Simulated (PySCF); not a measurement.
# C3H6N2Sn: NMR shieldings, spin-spin couplings, relativistic core levels, part 2 of 2

PySCF 2.14.0. Atoms count from 0.

## 6. NMR shieldings: PBE0/pcJ-1 Sn:dyall-v2z, spin-free

Job settings and geometry (Å):

```
{"job": {"kind": "hnmr", "xc": "PBE0", "basis": {"default": "pcJ-1", "Sn": "dyall-v2z"}, "rel": "sf"}, "charge": 0, "multiplicity": 1}
Sn     2.612284     0.461730    -0.091949
N      0.546792     0.416884     0.133009
C     -0.270138     0.592200     1.203782
C     -1.567535     0.434441     0.755340
C     -1.423903     0.163454    -0.623249
N     -0.148984     0.155079    -0.984290
H      2.942268     1.669511    -1.246069
H      3.075284    -1.098243    -0.594799
H      3.194770     0.855308     1.467231
H      0.123372     0.813565     2.194736
H     -2.483486     0.505709     1.337003
H     -2.202172    -0.025768    -1.362859
```

With the program's defaults for keys left out, this is: PBE0/pcJ-1 Sn:dyall-v2z GIAO NMR shielding, spin-free X2C, Gaussian nuclei, gas phase.

What it wrote:

```text
spin-free SCF
coarse grid: 48640 points
cycle   1  E = -6403.4507054208  dE =  6.535e-01  |g| = 3.757e-01  |ddm| = 3.230e+00
cycle   2  E = -6403.4415809581  dE =  9.124e-03  |g| = 4.022e-01  |ddm| = 7.197e-01
cycle   3  E = -6403.4766650012  dE = -3.508e-02  |g| = 1.213e-01  |ddm| = 4.113e-01
cycle   4  E = -6403.4790022009  dE = -2.337e-03  |g| = 6.527e-02  |ddm| = 1.251e-01
cycle   5  E = -6403.4799303148  dE = -9.281e-04  |g| = 8.666e-03  |ddm| = 5.231e-02
cycle   6  E = -6403.4799387597  dE = -8.445e-06  |g| = 4.389e-03  |ddm| = 7.563e-03
cycle   7  E = -6403.4799427886  dE = -4.029e-06  |g| = 1.148e-03  |ddm| = 3.791e-03
final grid: 101888 points
cycle   8  E = -6403.4806108695  dE = -1.978e-06  |g| = 3.692e-03  |ddm| = 2.841e-03
cycle   9  E = -6403.4806074305  dE =  3.439e-06  |g| = 4.469e-03  |ddm| = 5.151e-03
cycle  10  E = -6403.4806114410  dE = -4.010e-06  |g| = 1.528e-03  |ddm| = 4.595e-03
cycle  11  E = -6403.4806119591  dE = -5.181e-07  |g| = 2.385e-04  |ddm| = 1.163e-03
cycle  12  E = -6403.4806119694  dE = -1.028e-08  |g| = 3.864e-05  |ddm| = 1.724e-04
cycle  13  E = -6403.4806119697  dE = -2.638e-10  |g| = 2.405e-06  |ddm| = 2.619e-05
converged SCF energy = -6403.4806119697
check of the scalar solution
cycle   1  E = -6403.4806119696  dE = -6.403e+03  |FDS-SDF| = 2.405e-06
cycle   2  E = -6403.4806119695  dE =  3.547e-11  |FDS-SDF| = 2.375e-06
converged, E = -6403.4806119695

Field gradients (au) and densities at the nuclei (bohr^-3)
atom        Vxx        Vyy        Vzz        centre      nuclear mean
  0 Sn    -1.2667    -1.5920     2.8587     188373.947     183293.809
  1 N     -0.0176    -0.4896     0.5072        204.396        204.390
  2 C      0.1015     0.1026    -0.2042        125.871        125.869
  3 C     -0.0601    -0.0687     0.1287        125.832        125.830
  4 C     -0.0212    -0.1442     0.1654        125.893        125.891
  5 N      0.1837     0.7809    -0.9646        204.867        204.862
  6 H     -0.0562    -0.0581     0.1143          0.390          0.390
  7 H     -0.0562    -0.0580     0.1142          0.390          0.390
  8 H     -0.0539    -0.0576     0.1116          0.391          0.391
  9 H     -0.1370    -0.1678     0.3048          0.470          0.470
 10 H     -0.1438    -0.1685     0.3123          0.468          0.468
 11 H     -0.1398    -0.1632     0.3030          0.472          0.472
without picture change
  0 Sn                           3.1302                    399753.990

Core orbital energies (eV)
atom   shell        mean    spread
  0 Sn 1s       -29056.513   0.000
  0 Sn 2s        -4410.588   0.000
  0 Sn 3s         -861.917   0.000
  0 Sn 4s         -141.199   0.000
  0 Sn 5s          -16.108   0.000
  0 Sn 2p        -3960.132   0.018
  0 Sn 3p         -713.442   0.061
  0 Sn 4p          -95.694   0.103
  0 Sn 3d         -483.878   0.055
  0 Sn 4d          -29.242   0.233

Shielding tensors (ppm)
atom      isotropic    diamagn.    paramagn.     s11        s22        s33       span
  0 Sn     2849.39     5134.94    -2285.55    2742.71    2789.70    3015.76     273.05
  1 N        28.70      329.44     -300.74     -74.88      30.70     130.28     205.17
  2 C        43.56      252.75     -209.19     -44.85      44.13     131.39     176.24
  3 C        73.07      261.36     -188.29      -8.08      65.37     161.93     170.00
  4 C        36.72      252.87     -216.14     -57.60      39.94     127.83     185.43
  5 N       -90.99      323.79     -414.78    -322.00    -121.53     170.55     492.55
  6 H        25.71       26.79       -1.08      17.34      19.21      40.57      23.24
  7 H        25.73       27.06       -1.33      17.41      19.19      40.58      23.17
  8 H        25.81       27.16       -1.36      16.92      19.97      40.54      23.62
  9 H        23.81       30.90       -7.09      20.32      23.02      28.09       7.76
 10 H        24.86       30.81       -5.94      22.72      24.77      27.11       4.39
 11 H        23.56       30.04       -6.48      20.96      24.75      24.98       4.02
```

Run time: 2.1 min. Hardware: 1 thread of Arm Neoverse V1, shared host; peak memory 1.5 GiB.

## 7. NMR shieldings: PBE0/pcJ-1 Sn:dyall-v2z, non-relativistic

The job, as its differences from that of step 6:

```diff
@@ -1,2 +1,2 @@
-{"job": {"kind": "hnmr", "xc": "PBE0", "basis": {"default": "pcJ-1", "Sn": "dyall-v2z"}, "rel": "sf"}, "charge": 0, "multiplicity": 1}
+{"job": {"kind": "hnmr", "xc": "PBE0", "basis": {"default": "pcJ-1", "Sn": "dyall-v2z"}, "rel": "nr"}, "charge": 0, "multiplicity": 1}
 Sn     2.612284     0.461730    -0.091949
```

Method: PBE0/pcJ-1 Sn:dyall-v2z GIAO NMR shielding, non-relativistic, Gaussian nuclei, gas phase.

What it wrote:

```text
non-relativistic SCF
coarse grid: 48640 points
cycle   1  E = -6251.9396328845  dE = -1.715e+02  |g| = 7.053e+00  |ddm| = 3.631e+00
cycle   2  E = -6251.9870090567  dE = -4.738e-02  |g| = 2.238e+00  |ddm| = 1.146e+00
cycle   3  E = -6252.0576158649  dE = -7.061e-02  |g| = 1.098e+00  |ddm| = 1.146e+00
cycle   4  E = -6252.1360146148  dE = -7.840e-02  |g| = 2.771e-01  |ddm| = 6.847e-01
cycle   5  E = -6252.1505400858  dE = -1.453e-02  |g| = 1.040e-01  |ddm| = 2.602e-01
cycle   6  E = -6252.1525337302  dE = -1.994e-03  |g| = 1.101e-02  |ddm| = 7.350e-02
cycle   7  E = -6252.1525505428  dE = -1.681e-05  |g| = 6.479e-03  |ddm| = 1.228e-02
cycle   8  E = -6252.1525589837  dE = -8.441e-06  |g| = 1.808e-03  |ddm| = 5.868e-03
final grid: 101888 points
cycle   9  E = -6252.1527487596  dE =  1.884e-06  |g| = 3.411e-03  |ddm| = 4.119e-03
cycle  10  E = -6252.1527409514  dE =  7.808e-06  |g| = 6.767e-03  |ddm| = 7.781e-03
cycle  11  E = -6252.1527514168  dE = -1.047e-05  |g| = 3.809e-04  |ddm| = 5.191e-03
cycle  12  E = -6252.1527514478  dE = -3.105e-08  |g| = 7.980e-05  |ddm| = 3.396e-04
cycle  13  E = -6252.1527514485  dE = -6.758e-10  |g| = 5.029e-05  |ddm| = 7.928e-05
converged SCF energy = -6252.1527514485
check of the scalar solution
cycle   1  E = -6252.1527514485  dE = -6.252e+03  |FDS-SDF| = 5.029e-05
cycle   2  E = -6252.1527514478  dE =  6.739e-10  |FDS-SDF| = 7.625e-05
converged, E = -6252.1527514478

Field gradients (au) and densities at the nuclei (bohr^-3)
atom        Vxx        Vyy        Vzz        centre      nuclear mean
  0 Sn    -1.1239    -1.4365     2.5604      87230.916      86940.932
  1 N     -0.0467    -0.4715     0.5181        203.105        203.099
  2 C      0.0990     0.1054    -0.2044        125.299        125.297
  3 C     -0.0618    -0.0691     0.1308        125.260        125.257
  4 C     -0.0222    -0.1456     0.1678        125.321        125.319
  5 N      0.1835     0.7794    -0.9629        203.577        203.571
  6 H     -0.0597    -0.0616     0.1212          0.398          0.398
  7 H     -0.0596    -0.0615     0.1211          0.398          0.398
  8 H     -0.0573    -0.0610     0.1183          0.398          0.398
  9 H     -0.1370    -0.1679     0.3048          0.470          0.470
 10 H     -0.1439    -0.1685     0.3124          0.468          0.468
 11 H     -0.1399    -0.1632     0.3031          0.472          0.472

Core orbital energies (eV)
atom   shell        mean    spread
  0 Sn 1s       -28060.926   0.000
  0 Sn 2s        -4163.399   0.000
  0 Sn 3s         -810.841   0.000
  0 Sn 4s         -131.300   0.000
  0 Sn 5s          -15.668   0.000
  0 Sn 2p        -3892.339   0.018
  0 Sn 3p         -698.638   0.062
  0 Sn 4p          -93.446   0.112
  0 Sn 3d         -491.176   0.055
  0 Sn 4d          -30.635   0.222

Shielding tensors (ppm)
atom      isotropic    diamagn.    paramagn.     s11        s22        s33       span
  0 Sn     2868.70     5089.61    -2220.91    2774.67    2820.55    3010.87     236.20
  1 N        33.37      329.67     -296.30     -72.64      35.19     137.56     210.21
  2 C        42.95      252.70     -209.74     -46.41      43.89     131.37     177.78
  3 C        72.72      261.26     -188.55      -8.62      64.83     161.94     170.56
  4 C        36.28      252.77     -216.49     -58.08      39.23     127.69     185.77
  5 N       -90.29      323.73     -414.02    -322.04    -121.54     172.70     494.74
  6 H        26.21       27.38       -1.16      17.89      19.76      40.99      23.10
  7 H        26.23       27.62       -1.39      17.96      19.74      41.00      23.03
  8 H        26.28       27.73       -1.45      17.46      20.48      40.91      23.45
  9 H        23.80       30.89       -7.09      20.31      22.98      28.11       7.79
 10 H        24.86       30.80       -5.94      22.71      24.76      27.11       4.40
 11 H        23.55       30.02       -6.47      20.94      24.73      24.99       4.05
```

Wall time 1.8 min (1 thread of Arm Neoverse V1, shared host); peak memory 1.5 GiB.

## 8. Spin-spin couplings: PBE0/pcJ-1 Sn:dyall-v2z, non-relativistic

The job, as its differences from that of step 7:

```diff
@@ -1,2 +1,2 @@
-{"job": {"kind": "hnmr", "xc": "PBE0", "basis": {"default": "pcJ-1", "Sn": "dyall-v2z"}, "rel": "nr"}, "charge": 0, "multiplicity": 1}
+{"job": {"kind": "hj", "xc": "PBE0", "basis": {"default": "pcJ-1", "Sn": "dyall-v2z"}, "rel": "nr", "atoms": [0]}, "charge": 0, "multiplicity": 1}
 Sn     2.612284     0.461730    -0.091949
```

With the program's defaults for keys left out, this is: PBE0/pcJ-1 Sn:dyall-v2z indirect spin-spin coupling, non-relativistic, Gaussian nuclei, gas phase.

What it wrote:

```text
non-relativistic SCF
coarse grid: 48640 points
cycle   1  E = -6251.9396328845  dE = -1.715e+02  |g| = 7.053e+00  |ddm| = 3.631e+00
cycle   2  E = -6251.9870090567  dE = -4.738e-02  |g| = 2.238e+00  |ddm| = 1.146e+00
cycle   3  E = -6252.0576158649  dE = -7.061e-02  |g| = 1.098e+00  |ddm| = 1.146e+00
cycle   4  E = -6252.1360146148  dE = -7.840e-02  |g| = 2.771e-01  |ddm| = 6.847e-01
cycle   5  E = -6252.1505400858  dE = -1.453e-02  |g| = 1.040e-01  |ddm| = 2.602e-01
cycle   6  E = -6252.1525337302  dE = -1.994e-03  |g| = 1.101e-02  |ddm| = 7.350e-02
cycle   7  E = -6252.1525505428  dE = -1.681e-05  |g| = 6.479e-03  |ddm| = 1.228e-02
cycle   8  E = -6252.1525589837  dE = -8.441e-06  |g| = 1.808e-03  |ddm| = 5.868e-03
final grid: 101888 points
cycle   9  E = -6252.1527487596  dE =  1.884e-06  |g| = 3.411e-03  |ddm| = 4.119e-03
cycle  10  E = -6252.1527409514  dE =  7.808e-06  |g| = 6.767e-03  |ddm| = 7.781e-03
cycle  11  E = -6252.1527514168  dE = -1.047e-05  |g| = 3.809e-04  |ddm| = 5.191e-03
cycle  12  E = -6252.1527514478  dE = -3.105e-08  |g| = 7.980e-05  |ddm| = 3.396e-04
cycle  13  E = -6252.1527514485  dE = -6.758e-10  |g| = 5.029e-05  |ddm| = 7.928e-05
converged SCF energy = -6252.1527514485
two-component SCF
cycle   1  E = -6252.1527514485  dE = -6.252e+03  |FDS-SDF| = 5.029e-05
cycle   2  E = -6252.1527514477  dE =  7.867e-10  |FDS-SDF| = 7.625e-05
converged, E = -6252.1527514477

Indirect spin-spin couplings
  i        j     bonds      J/Hz   K/1e19 T2/J   anisotropy/Hz
  0 119Sn   1  15N    1       98.19      214.99       236.1
  0 119Sn   2  13C    2      -38.64       34.11       -27.6
  0 119Sn   3  13C    3      -12.73       11.24       -16.0
  0 119Sn   4  13C    3      -36.66       32.36       -19.5
  0 119Sn   5  15N    2       37.06       81.15        12.8
  0 119Sn   6   1H    1    -1770.41      393.04      -298.4
  0 119Sn   7   1H    1    -1761.26      391.01      -298.2
  0 119Sn   8   1H    1    -1525.37      338.64      -314.1
  0 119Sn   9   1H    3       -5.23        1.16        -5.0
  0 119Sn  10   1H    4       -7.36        1.63        -8.0
  0 119Sn  11   1H    4       -4.95        1.10        -6.3
```

It took 3.4 min on 1 thread of Arm Neoverse V1, shared host; peak memory 1.3 GiB.

## 9. Shieldings side by side

```tsv
run	Sn0	N1	H8	H6	H7	C4	N5	time
step 3, PBE0/pcJ-1 Sn:dyall-v2z, spin–orbit	3693.2	34.8	24.3	24.2	24.3	37.9	-89.5	6 min
step 6, PBE0/pcJ-1 Sn:dyall-v2z, spin-free	2849.4	28.7	25.8	25.7	25.7	36.7	-91.0	2.1 min
step 7, PBE0/pcJ-1 Sn:dyall-v2z, non-relativistic	2868.7	33.4	26.3	26.2	26.2	36.3	-90.3	1.8 min
```

## 10. Summary of results

This closing draws on all 2 parts.

```
                                                                     quantity                                                         value
                                         rotational constants (main isotopes)                                          8.31, 1.02, 0.92 GHz
energy from spin-orbit coupling (step 3, PBE0/pcJ-1 Sn:dyall-v2z, spin–orbit)                                                    -0.8362 Eh
                     shieldings (step 3, PBE0/pcJ-1 Sn:dyall-v2z, spin–orbit)  Sn0 3693.2, N1 34.8, C2 44.0, C3 74.0, C4 37.9, N5 -89.5 ppm
                                        surface potential, least and greatest                                            -1.69 V and 1.91 V
energy from spin-orbit coupling (step 4, PBE0/pcJ-1 Sn:dyall-v2z, spin–orbit)                                                    -0.8362 Eh
       largest reduced coupling (step 4, PBE0/pcJ-1 Sn:dyall-v2z, spin–orbit)                     Sn0–H6: J = -2352.5 Hz, K = 522·10¹⁹ T²/J
       Sn0 3d5/2 binding energy (step 5, PBE0/pcJ-1 Sn:dyall-v2z, spin–orbit)                                      491.1 eV, 3d3/2 499.7 eV
energy from spin-orbit coupling (step 5, PBE0/pcJ-1 Sn:dyall-v2z, spin–orbit)                                                    -0.8362 Eh
                      shieldings (step 6, PBE0/pcJ-1 Sn:dyall-v2z, spin-free)  Sn0 2849.4, N1 28.7, C2 43.6, C3 73.1, C4 36.7, N5 -91.0 ppm
               shieldings (step 7, PBE0/pcJ-1 Sn:dyall-v2z, non-relativistic)  Sn0 2868.7, N1 33.4, C2 43.0, C3 72.7, C4 36.3, N5 -90.3 ppm
 largest reduced coupling (step 8, PBE0/pcJ-1 Sn:dyall-v2z, non-relativistic)                     Sn0–H6: J = -1770.4 Hz, K = 393·10¹⁹ T²/J
```

**Reading.** Relaxing lowered the energy by 0.278 eV in 15 steps; the close pair that moved most is Sn0–H7, from 1.629 to 1.703 Å. In step 3, N5 has the widest tensor, 493 ppm. At PBE0/dyall-v2z+pcJ-1, counted by nearest atom on the grid, the HOMO lies on C2, C3 about 29 % each; N5 27 %, the LUMO on Sn0 24 %; H6, H7, H8 about 18 % each. Couplings to heavy atoms from non-relativistic runs lack large relativistic terms. Sn0 moves most between the runs, by 844 ppm; the labels say what changes from run to run.
